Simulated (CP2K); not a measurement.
**GFN2-xTB run of SnHOF2 (SMILES [O][SnH]([F])[F])**

What is the energy change on altering one bond length of SnHOF2 at GFN2-xTB? 

Program for the calculation: CP2K 2026.2.

8 further runs of the same task are left out: 5 that didn't finish, 3 set aside as unsound or not needed.

## Step 1: The system as given

SnHOF2: 5 atoms, total charge 0, spin state doublet. As SMILES, `[O][SnH]([F])[F]`. The shape comes from GFN2-xTB, which is rough for such elements, and wasn't checked as a minimum.

Bond lengths: O1–Sn2 1.748 Å, Sn2–F3 2.022 Å, Sn2–F4 2.021 Å, Sn2–H5 1.907 Å. Angles: O1–Sn2–F3 121.1°, O1–Sn2–F4 121.0°, F3–Sn2–F4 104.2°, O1–Sn2–H5 149.9°, F3–Sn2–H5 73.7°, F4–Sn2–H5 74.0°.

## Step 2: Energy and forces at GFN2-xTB

molecule.xyz

```xyz
5

O     -0.629400    -0.616630     1.957550
Sn    -0.056020    -0.117920     0.383330
F     -0.428540     1.739730    -0.321930
F     -0.273770    -1.314070    -1.231610
H      1.387720     0.308880    -0.787340
```

gas.inp

```
&GLOBAL
   PROJECT gas
   RUN_TYPE ENERGY_FORCE
   PRINT_LEVEL MEDIUM
&END

&FORCE_EVAL
   METHOD Quickstep
   &DFT
      MULTIPLICITY 2
      LSD T
      &QS
         METHOD XTB
         EPS_DEFAULT 1.0E-10
         &XTB
            GFN_TYPE TBLITE
            &TBLITE
               METHOD GFN2
            &END
            CHECK_ATOMIC_CHARGES F
         &END
      &END
      &POISSON
         PERIODIC NONE
         POISSON_SOLVER ANALYTIC
      &END
      &SCF
         SCF_GUESS ATOMIC
         EPS_SCF 1.0E-06
         MAX_SCF 150
         ADDED_MOS 8
         &DIAGONALIZATION
            ALGORITHM STANDARD
         &END
         &MIXING
            METHOD DIRECT_P_MIXING
            ALPHA 0.4
         &END
      &END
      &PRINT
         &MOMENTS
            PERIODIC F
            REFERENCE COM
            MAX_MOMENT 1
         &END
         &MO ON
            ENERGIES T
            OCCUPATION_NUMBERS T
            NDIGITS 6
            &EACH
               QS_SCF 0
            &END
            ADD_LAST NUMERIC
         &END
         &HIRSHFELD OFF
         &END
      &END
   &END
   &SUBSYS
      &CELL
         ABC 14 15.1 15.2
         PERIODIC NONE
      &END
      &TOPOLOGY
         COORD_FILE_NAME molecule.xyz
         COORD_FILE_FORMAT XYZ
         &CENTER_COORDINATES
         &END
      &END
   &END
   &PRINT
      &FORCES ON
      &END
   &END
&END
```

Command:

```sh
OMP_NUM_THREADS=1 cp2k.psmp gas.inp > gas.out
```

Standard output:

```text
CP2K| version string:                                       CP2K version 2026.2
[...]
 GLOBAL| Method name                                                        CP2K
[...]
 GLOBAL| Run type                                                   ENERGY_FORCE
[...]
                             - Atoms:                                          5
[...]
                             - Spherical basis functions:                     22
[...]
 Number of electrons:                                                         13
[...]
  *** SCF run converged in    69 steps ***
[...]
  Fermi energy:                                                -0.48224742980685
[...]
 TB_DIPOLE| Moment [Debye]          3.05851080       0.23381583      -0.24262547
 TB_DIPOLE| Derivative [a.u.]       0.00000000       0.00000000       0.00000000
[...]
 ENERGY| Total FORCE_EVAL ( QS ) energy [hartree]            -16.062643421275300
 FORCES| Atomic forces [hartree/bohr]
 FORCES|   Atom     x               y               z               |f|
 FORCES|      1  1.22289520E-03  4.14836481E-05  1.04838824E-04   1.22808174E-03
 FORCES|      2 -1.05374262E-02 -3.82323168E-04 -8.58455396E-04   1.05792471E-02
 FORCES|      3  1.23358357E-03 -4.08367562E-03  1.86394045E-03   4.65536346E-03
 FORCES|      4  9.51876296E-04  2.58774992E-03  3.89434676E-03   4.77163021E-03
 FORCES|      5  7.12907117E-03  1.83676521E-03 -5.00467064E-03   8.90191499E-03
 FORCES| Sum    -9.54097912E-18 -3.05745013E-17  4.07660017E-17
 FORCES| Total atomic force                                       5.18430063E-17
[...]
```

Run time: 1.1 s. Hardware: 1 thread of Intel Xeon 6975P-C (Granite Rapids), shared host; peak memory 0.19 GiB.

## Step 3: The distorted shape at the same level

molecule.xyz

```xyz
5

O     -0.485037    -0.573953     1.840492
Sn     0.088343    -0.075243     0.266272
F     -0.284177     1.782407    -0.438988
F     -0.129407    -1.271393    -1.348668
H      1.387720     0.308880    -0.787340
```

qs.inp

```
&global
  project qs
  run_type ENERGY_FORCE
  print_level MEDIUM
&end global
&force_eval
  method QS
  &dft
    charge 0
    multiplicity 2
    lsd T
    &qs
      method XTB
      eps_default 1.0E-10
      &xtb
        gfn_type TBLITE
        &tblite
          method GFN2
        &end tblite
        check_atomic_charges F
      &end xtb
    &end qs
    &poisson
      periodic NONE
      poisson_solver ANALYTIC
    &end poisson
    &scf
      scf_guess ATOMIC
      eps_scf 1.0E-06
      max_scf 150
      added_mos 8
      &diagonalization
        algorithm STANDARD
      &end diagonalization
      &mixing
        method DIRECT_P_MIXING
        alpha 0.4
      &end mixing
    &end scf
    &print
      &moments
        periodic F
        reference COM
        max_moment 1
      &end moments
      &mo ON
        energies T
        occupation_numbers T
        ndigits 6
        &each
          qs_scf 0
        &end each
        add_last NUMERIC
      &end mo
      &hirshfeld OFF
      &end hirshfeld
    &end print
  &end dft
  &subsys
    &cell
      abc [angstrom] 13.9 15.1 15.2
      periodic NONE
    &end cell
    &topology
      coord_file_name molecule.xyz
      coord_file_format XYZ
      &center_coordinates
      &end center_coordinates
    &end topology
  &end subsys
  &print
    &forces ON
    &end forces
  &end print
&end force_eval
```

Command:

```sh
OMP_NUM_THREADS=1 cp2k.psmp -i qs.inp -o qs.out
```

Standard output:

```text
CP2K| version string:                                       CP2K version 2026.2
[...]
 GLOBAL| Method name                                                        CP2K
[...]
 GLOBAL| Run type                                                   ENERGY_FORCE
[...]
                             - Atoms:                                          5
[...]
                             - Spherical basis functions:                     22
[...]
 Number of electrons:                                                         13
[...]
  *** SCF run converged in    55 steps ***
[...]
  Fermi energy:                                                -0.48529619034381
[...]
 TB_DIPOLE| Moment [Debye]          3.06969231       0.25111102      -0.29769851
 TB_DIPOLE| Derivative [a.u.]       0.00000000       0.00000000       0.00000000
[...]
 ENERGY| Total FORCE_EVAL ( QS ) energy [hartree]            -16.058594120084958
 FORCES| Atomic forces [hartree/bohr]
 FORCES|   Atom     x               y               z               |f|
 FORCES|      1  1.26001653E-03  9.99328879E-04 -3.09673599E-03   3.48942311E-03
 FORCES|      2 -1.31677055E-02 -3.56277086E-03  9.23243054E-03   1.64717812E-02
 FORCES|      3 -5.06826492E-04 -1.29774908E-03  1.03397442E-03   1.73497230E-03
 FORCES|      4 -5.31067437E-04  5.86333576E-04  1.65794746E-03   1.83701101E-03
 FORCES|      5  1.29455829E-02  3.27485748E-03 -8.82761642E-03   1.60074863E-02
 FORCES| Sum     6.93889390E-18 -1.95156391E-17 -3.46944695E-17
 FORCES| Total atomic force                                       4.04068637E-17
[...]
```

Wall time 1.1 s (1 thread of Intel Xeon 6975P-C (Granite Rapids), shared host); peak memory 0.19 GiB.

## Step 4: Results

Level: GFN2-xTB.

| quantity | value |
| --- | --- |
| first shape: total energy | -16.06264 Eh |
| first shape: dipole moment (from atomic charges alone) | 3.08 D |
| first shape: HOMO energy (highest over α and β) | -13.64 eV |
| first shape: LUMO energy (lowest over α and β) | -12.61 eV |
| first shape: largest force on an atom | 0.544 eV/Å |
| distorted shape: total energy | -16.05859 Eh |
| distorted shape: dipole moment (from atomic charges alone) | 3.09 D |
| distorted shape: HOMO energy (highest over α and β) | -13.56 eV |
| distorted shape: LUMO energy (lowest over α and β) | -12.85 eV |
| distorted shape: largest force on an atom | 0.847 eV/Å |
| energy change with the Sn2–H5 bond shortened from 1.907 to 1.716 Å | 0.110 eV |

What this shows: With the Sn2–H5 bond shortened from 1.907 to 1.716 Å the energy rises by 0.11 eV (10.6 kJ/mol). The first shape isn't relaxed at this level, so the change isn't measured from a minimum. The largest force (first shape) is 0.54 eV/Å: the shape isn't a stationary point for this species at this level. The dipole (first shape) comes from point charges on the atoms alone, without atomic dipoles, so it is partial. The dipole (distorted shape) comes from point charges on the atoms alone, without atomic dipoles, so it is partial.
